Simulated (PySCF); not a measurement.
# PmCl6 (-3): ligand-field states, part 2 of 2

PySCF 2.14.0. Atoms count from 0. Earlier steps stand in the parts before.

## 5. Ligand-field states: state-averaged CASSCF (axial bond length × 1.05) in water

Job settings and geometry (Å):

```
{"job": {"kind": "lf", "basis": {"metal": "x2c-TZVPall", "ligand": "x2c-SVPall"}, "nevpt": false, "solvent": "water", "reuse": true}, "charge": -3, "metal": "Pm", "open_shell": "f4"}
Pm     0.000000     0.000000     0.000000
Cl     0.000000     0.000000     2.814000
Cl     0.000000     0.000000    -2.814000
Cl     2.680000     0.000000     0.000000
Cl    -2.680000     0.000000     0.000000
Cl     0.000000     2.680000     0.000000
Cl    -0.000000    -2.680000     0.000000
```

With the program's defaults for keys left out, this is: state-averaged CASSCF of the metal f shell, state-interaction spin-orbit coupling.

Output:

```text
basis functions 212, electrons 166, active (4e, 7o)
start from the orbitals of the previous structure
stage 1: DIIS on the effective Fock matrix, level shift 0.30
cycle   1  E = -12780.3476280899  dE = -1.278e+04  max|g| = 2.319e+01
cycle   2  E = -12781.8275965387  dE = -1.480e+00  max|g| = 5.094e-01
cycle   3  E = -12781.8516719475  dE = -2.408e-02  max|g| = 2.742e-01
cycle   4  E = -12781.8001704841  dE =  5.150e-02  max|g| = 3.417e-01
cycle   5  E = -12781.8223179213  dE = -2.215e-02  max|g| = 3.336e-01
cycle   6  E = -12781.8229450043  dE = -6.271e-04  max|g| = 2.779e-01
cycle   7  E = -12781.8282495356  dE = -5.305e-03  max|g| = 2.408e-01
cycle   8  E = -12781.8316904059  dE = -3.441e-03  max|g| = 2.326e-01
cycle   9  E = -12781.8297793574  dE =  1.911e-03  max|g| = 2.199e-01
cycle  10  E = -12781.7880184553  dE =  4.176e-02  max|g| = 3.214e-01
cycle  11  E = -12781.5915305593  dE =  1.965e-01  max|g| = 5.899e-01
cycle  12  E = -12780.8903308428  dE =  7.012e-01  max|g| = 1.455e+00
cycle  13  E = -12777.5183147436  dE =  3.372e+00  max|g| = 3.465e+00
cycle  14  E = -12771.4365113638  dE =  6.082e+00  max|g| = 4.911e+00
cycle  15  E = -12767.4435068385  dE =  3.993e+00  max|g| = 6.435e+00
stage 2: quasi-Newton rotations from the point of smallest gradient
cycle  17  E = -12781.9093356701  dE = -7.956e-02  max|g| = 4.744e-02
cycle  18  E = -12781.9129901644  dE = -3.654e-03  max|g| = 5.267e-02
cycle  19  E = -12781.9145977555  dE = -1.608e-03  max|g| = 1.033e-02
cycle  20  E = -12781.9146266337  dE = -2.888e-05  max|g| = 2.013e-03
cycle  21  E = -12781.9146291219  dE = -2.488e-06  max|g| = 2.377e-04
cycle  22  E = -12781.9146292790  dE = -1.571e-07  max|g| = 6.963e-05
cycle  23  E = -12781.9146292897  dE = -1.072e-08  max|g| = 7.707e-06
converged average energy = -12781.9146292897

 mult deg   label        CASSCF/cm-1   NEVPT2/cm-1
   5   1   5B2g                0.0
   5   2   5Eg                28.4
   5   1   5A1g               40.7
   5   1   5A2g               73.9
   5   2   5Eg                82.1
   5   1   5B1g              234.5
   5   1   5B2g              304.8
   5   1   5A1g              328.3
   5   2   5Eg               387.1
   5   1   5B1g              459.1
   5   1   5B1g            14725.2
   5   2   5Eg             14857.1
   5   1   5B2g            14878.8
   5   1   5A1g            14939.6
   5   1   5A2g            15078.5
   5   2   5Eg             15168.2
   3   1   3A2g            17714.3
   3   2   3Eg             17719.4
   3   1   3B2g            17728.6
   3   2   3Eg             17755.0
   3   1   3B1g            17767.2
   3   2   3Eg             17804.3
   3   1   3A1g            17812.4
   3   1   3A2g            17816.7
   3   1   3B2g            17825.5
   3   2   3Eg             17828.9
   3   1   3B1g            17829.5
   3   1   3A2g            22466.8
   3   2   3Eg             22473.3
   3   1   3A1g            22502.7
   3   1   3B1g            22508.0
   3   2   3Eg             22769.7
   3   1   3B2g            22852.4
   3   2   3Eg             22898.7
   3   1   3A2g            22928.0
   5   1   5A1g            23019.1
   5   2   5Eg             23254.0
   5   1   5A2g            23286.5
   5   1   5B1g            23407.0
   5   1   5A1g            23493.6
   5   1   5B2g            23635.5
   5   2   5Eg             23669.9
   3   1   3B2g            24302.8
   3   2   3Eg             24316.0
   3   1   3A1g            24431.9
   3   1   3A2g            24450.9
   3   2   3Eg             24470.3
   3   2   3Eg             24488.5
   3   1   3B1g            24790.9
   3   2   3Eg             24796.1
   3   1   3A1g            24803.0
   3   1   3A2g            24852.9
   3   1   3A1g            24861.1
   3   1   3B2g            24938.8
   3   2   3Eg             24960.0
   3   1   3A2g            25051.6
   3   2   3Eg             25112.9
   3   1   3A1g            25144.2
   3   2   3Eg             25181.4
   3   1   3B1g            25187.4

spin-orbit levels / cm-1
      0.00  x1  5Eg 0.33 5B2g 0.22 5A1g 0.16
     18.56  x2  5Eg 0.35 5Eg 0.22 5A1g 0.16
    162.29  x1  5B2g 0.26 5B1g 0.26 5Eg 0.14
    162.81  x1  5B1g 0.29 5B2g 0.25 5Eg 0.20
    211.74  x2  5Eg 0.27 5Eg 0.18 5A1g 0.15
    213.02  x1  5Eg 0.28 5A2g 0.18 5B1g 0.15
    224.64  x1  5Eg 0.28 5A1g 0.22 5Eg 0.12
   1594.97  x1  5Eg 0.33 5A2g 0.28 5B2g 0.20
   1617.83  x1  5A1g 0.28 5Eg 0.28 5B2g 0.10
   1620.61  x2  5Eg 0.28 5Eg 0.19 5Eg 0.19
   1644.25  x2  5Eg 0.30 5B1g 0.24 5B2g 0.18
   1650.84  x1  5A1g 0.26 5Eg 0.20 5A2g 0.16
   1671.28  x1  5A2g 0.23 5A1g 0.22 5Eg 0.22
   1713.45  x2  5Eg 0.29 5Eg 0.20 5A1g 0.18
   1723.46  x1  5Eg 0.30 5B2g 0.27 5B1g 0.18
   3279.56  x1  5Eg 0.37 5B2g 0.20 5Eg 0.16
   3284.81  x2  5Eg 0.22 5A2g 0.22 5B2g 0.14
   3298.93  x1  5Eg 0.62 5B1g 0.16 5B2g 0.11
   3317.63  x1  5A1g 0.23 5B2g 0.18 5Eg 0.17
   3320.77  x2  5A1g 0.21 5Eg 0.21 5Eg 0.12
   3329.42  x1  5B1g 0.43 5Eg 0.33 5A2g 0.12
   3366.87  x1  5B2g 0.35 5Eg 0.24 5A1g 0.14
   3379.93  x1  5Eg 0.34 5A1g 0.31 5B1g 0.18
   3388.71  x2  5Eg 0.51 5Eg 0.20 5B2g 0.09
   3394.83  x1  5B1g 0.31 5B2g 0.23 5A1g 0.17
   5062.86  x2  5Eg 0.37 5Eg 0.34 5Eg 0.08
   5067.33  x1  5B2g 0.31 5A2g 0.28 5Eg 0.14
   5083.19  x1  5A1g 0.26 5B1g 0.22 5Eg 0.17
   5086.98  x1  5B2g 0.33 5A2g 0.20 5Eg 0.18
   5099.91  x1  5A1g 0.31 5B1g 0.24 5B2g 0.18
```

Run time: 39 s. Hardware: 1 thread of Intel Xeon Platinum 8488C, shared host; peak memory 0.67 GiB.

Warnings kept with the result: spin Hamiltonian not valid, low-lying orbital states.

From this job:

```
             quantity      value
spin-orbit constant ζ  1057 cm⁻¹
```

Powder susceptibility:

| T (K) | χT (cm³ K/mol) | μ(eff) |
| --- | --- | --- |
| 2 | 0.088 | 0.84 |
| 20 | 0.541 | 2.08 |
| 100 | 0.777 | 2.49 |
| 300 | 0.956 | 2.76 |

## 6. Ligand-field states: state-averaged CASSCF (axial bond length × 1.1) in water

The job, as its differences from that of step 5:

```diff
@@ -2,4 +2,4 @@
 Pm     0.000000     0.000000     0.000000
-Cl     0.000000     0.000000     2.814000
-Cl     0.000000     0.000000    -2.814000
+Cl     0.000000     0.000000     2.948000
+Cl     0.000000     0.000000    -2.948000
 Cl     2.680000     0.000000     0.000000
```

With the program's defaults for keys left out, this is: state-averaged CASSCF of the metal f shell, state-interaction spin-orbit coupling.

Output:

```text
basis functions 212, electrons 166, active (4e, 7o)
start from the orbitals of the previous structure
stage 1: DIIS on the effective Fock matrix, level shift 0.30
cycle   1  E = -12781.7061543999  dE = -1.278e+04  max|g| = 8.794e+00
cycle   2  E = -12781.8996706240  dE = -1.935e-01  max|g| = 1.660e-01
cycle   3  E = -12781.8896197207  dE =  1.005e-02  max|g| = 1.846e-01
cycle   4  E = -12781.8870246186  dE =  2.595e-03  max|g| = 1.699e-01
cycle   5  E = -12781.8374297212  dE =  4.959e-02  max|g| = 2.922e-01
cycle   6  E = -12781.5664296918  dE =  2.710e-01  max|g| = 7.427e-01
cycle   7  E = -12780.5858424823  dE =  9.806e-01  max|g| = 1.769e+00
cycle   8  E = -12777.9083648584  dE =  2.677e+00  max|g| = 3.092e+00
cycle   9  E = -12774.9402161592  dE =  2.968e+00  max|g| = 2.723e+00
cycle  10  E = -12772.0093097512  dE =  2.931e+00  max|g| = 2.973e+00
cycle  11  E = -12767.4182990688  dE =  4.591e+00  max|g| = 6.318e+00
cycle  12  E = -12761.8468220101  dE =  5.571e+00  max|g| = 7.052e+00
cycle  13  E = -12757.4610609883  dE =  4.386e+00  max|g| = 8.267e+00
cycle  14  E = -12756.8550511607  dE =  6.060e-01  max|g| = 6.610e+00
cycle  15  E = -12755.3746648232  dE =  1.480e+00  max|g| = 5.123e+00
stage 2: quasi-Newton rotations from the point of smallest gradient
cycle  17  E = -12781.9119730599  dE = -1.230e-02  max|g| = 2.020e-02
cycle  18  E = -12781.9123728083  dE = -3.997e-04  max|g| = 2.302e-03
cycle  19  E = -12781.9123849581  dE = -1.215e-05  max|g| = 1.583e-03
cycle  20  E = -12781.9123863385  dE = -1.380e-06  max|g| = 5.438e-04
cycle  21  E = -12781.9123865217  dE = -1.832e-07  max|g| = 4.167e-05
cycle  22  E = -12781.9123865256  dE = -3.971e-09  max|g| = 1.230e-05
cycle  23  E = -12781.9123865260  dE = -3.711e-10  max|g| = 2.405e-06
converged average energy = -12781.9123865260

 mult deg   label        CASSCF/cm-1   NEVPT2/cm-1
   5   1   5B2g                0.0
   5   2   5Eg                39.8
   5   1   5A1g               55.5
   5   1   5A2g               87.4
   5   2   5Eg               108.2
   5   1   5B1g              189.9
   5   1   5B2g              258.1
   5   1   5A1g              370.2
   5   2   5Eg               412.7
   5   1   5B1g              463.2
   5   1   5B1g            14752.9
   5   2   5Eg             14870.4
   5   1   5B2g            14910.8
   5   1   5A1g            14961.3
   5   1   5A2g            15037.9
   5   2   5Eg             15206.1
   3   1   3A2g            17730.7
   3   2   3Eg             17735.8
   3   1   3B2g            17743.4
   3   1   3B1g            17784.0
   3   2   3Eg             17788.9
   3   4   3T2g            17830.0
   3   2   3Eg             17852.8
   3   1   3B2g            17859.9
   3   1   3B1g            17861.7
   3   1   3A2g            22497.0
   3   2   3Eg             22514.4
   3   1   3A1g            22531.7
   3   1   3B1g            22551.8
   3   2   3Eg             22722.5
   3   1   3B2g            22901.2
   3   2   3Eg             22948.3
   3   1   3A2g            22984.3
   5   1   5A1g            23065.8
   5   2   5Eg             23280.9
   5   1   5A2g            23335.7
   5   1   5B1g            23400.9
   5   1   5A1g            23549.7
   5   1   5B2g            23638.1
   5   2   5Eg             23697.9
   3   1   3B2g            24341.6
   3   2   3Eg             24361.4
   3   1   3A1g            24450.3
   3   1   3A2g            24455.1
   3   2   3Eg             24507.5
   3   1   3A1g            24512.8
   3   1   3B1g            24520.8
   3   1   3B1g            24795.0
   3   2   3Eg             24811.9
   3   1   3A1g            24830.1
   3   1   3A2g            24928.6
   3   1   3B2g            24939.5
   3   1   3A1g            24944.7
   3   2   3Eg             24967.0
   3   1   3A2g            25055.3
   3   1   3A1g            25141.8
   3   2   3Eg             25167.6
   3   2   3Eg             25194.7
   3   1   3B1g            25222.0
   3   1   3B2g            25239.5

spin-orbit levels / cm-1
      0.00  x1  5Eg 0.40 5B2g 0.20 5A1g 0.16
     28.72  x2  5Eg 0.36 5Eg 0.21 5A1g 0.16
    127.09  x1  5B1g 0.29 5B2g 0.25 5Eg 0.18
    128.79  x1  5B1g 0.31 5B2g 0.27 5Eg 0.24
    215.67  x1  5Eg 0.26 5A2g 0.18 5B1g 0.16
    225.21  x2  5Eg 0.27 5Eg 0.18 5A1g 0.14
    246.14  x1  5Eg 0.31 5A1g 0.24 5Eg 0.15
   1583.91  x1  5Eg 0.31 5A2g 0.30 5B2g 0.19
   1606.21  x1  5A1g 0.29 5Eg 0.27 5B2g 0.09
   1620.58  x2  5Eg 0.22 5B1g 0.17 5B2g 0.13
   1635.17  x2  5Eg 0.39 5Eg 0.14 5Eg 0.13
   1667.97  x1  5A1g 0.25 5Eg 0.22 5A2g 0.15
   1686.14  x1  5A2g 0.23 5Eg 0.22 5A1g 0.21
   1719.71  x2  5Eg 0.34 5Eg 0.22 5A1g 0.20
   1733.69  x1  5Eg 0.31 5B2g 0.27 5B1g 0.22
   3272.56  x2  5A2g 0.20 5Eg 0.20 5B2g 0.14
   3285.08  x1  5Eg 0.33 5B2g 0.17 5Eg 0.15
   3304.37  x1  5Eg 0.59 5B1g 0.16 5B2g 0.11
   3306.09  x1  5B2g 0.35 5Eg 0.19 5B2g 0.15
   3310.07  x1  5B1g 0.52 5Eg 0.32 5A2g 0.08
   3334.91  x2  5Eg 0.22 5A1g 0.18 5Eg 0.12
   3370.35  x1  5A1g 0.23 5Eg 0.18 5B2g 0.17
   3387.93  x1  5A1g 0.37 5Eg 0.34 5B1g 0.14
   3401.01  x2  5Eg 0.51 5Eg 0.24 5B2g 0.09
   3407.54  x1  5B1g 0.34 5B2g 0.23 5A1g 0.17
   5068.11  x2  5Eg 0.38 5Eg 0.35 5Eg 0.08
   5074.71  x1  5B1g 0.27 5A1g 0.23 5Eg 0.17
   5077.02  x1  5B2g 0.29 5Eg 0.23 5A2g 0.20
   5078.19  x1  5B2g 0.29 5A2g 0.29 5Eg 0.14
   5110.41  x1  5A1g 0.31 5B1g 0.25 5B2g 0.17
```

Run time: 39 s. Hardware: 1 thread of Intel Xeon Platinum 8488C, shared host; peak memory 0.67 GiB.

Warnings kept with the result: spin Hamiltonian not valid, low-lying orbital states.

From this job:

```csv
quantity,value
spin-orbit constant ζ,1058 cm⁻¹
```

Powder susceptibility:

```csv
T (K),χT (cm³ K/mol),μ(eff)
2,0.058,0.68
20,0.476,1.95
100,0.786,2.51
300,0.958,2.77
```

## 7. The runs side by side

From the CASSCF states (cm⁻¹; the spread is that of the fitted one-electron ligand-field levels):

```csv
step,setting,ground state,next state,orbital spread,ζ,"μ(eff), 300 K"
2,as given,5T2g,5A1g at 19,742,1056,2.75
3,axial bond length × 0.9,5Eg,5A1g at 129,1248,1051,2.69
4,axial bond length × 0.95,5Eg,5A1g at 56,970,1054,2.74
5,axial bond length × 1.05,5B2g,5Eg at 28,765,1057,2.76
6,axial bond length × 1.1,5B2g,5Eg at 40,812,1058,2.77
```

## 8. Summary of results

What follows sums up all 2 parts.

| quantity | value |
| --- | --- |
| spin-orbit constant ζ (step 2, state-averaged CASSCF in water) | 1056 cm⁻¹ |
| ground multiplicity, μ(eff) at 300 K (step 2, 6 donors at 2.68 Å) | 5, 2.75 μB |
| ground multiplicity, μ(eff) at 300 K (step 3, 6 donors at 2.41 to 2.68 Å) | 5, 2.69 μB |
| ground multiplicity, μ(eff) at 300 K (step 4, 6 donors at 2.55 to 2.68 Å) | 5, 2.74 μB |
| ground multiplicity, μ(eff) at 300 K (step 5, 6 donors at 2.68 to 2.81 Å) | 5, 2.76 μB |
| ground multiplicity, μ(eff) at 300 K (step 6, 6 donors at 2.68 to 2.95 Å) | 5, 2.77 μB |

**Reading.** In step 2, χT goes from 0.56 at 2 K to 0.95 cm³ K/mol at 300 K, as higher levels fill or mix in. The spread of the ligand-field levels runs from 742 cm⁻¹ (as given) to 1248 cm⁻¹ (axial bond length × 0.9); μ(eff) at 300 K: 2.69 to 2.77 μB.
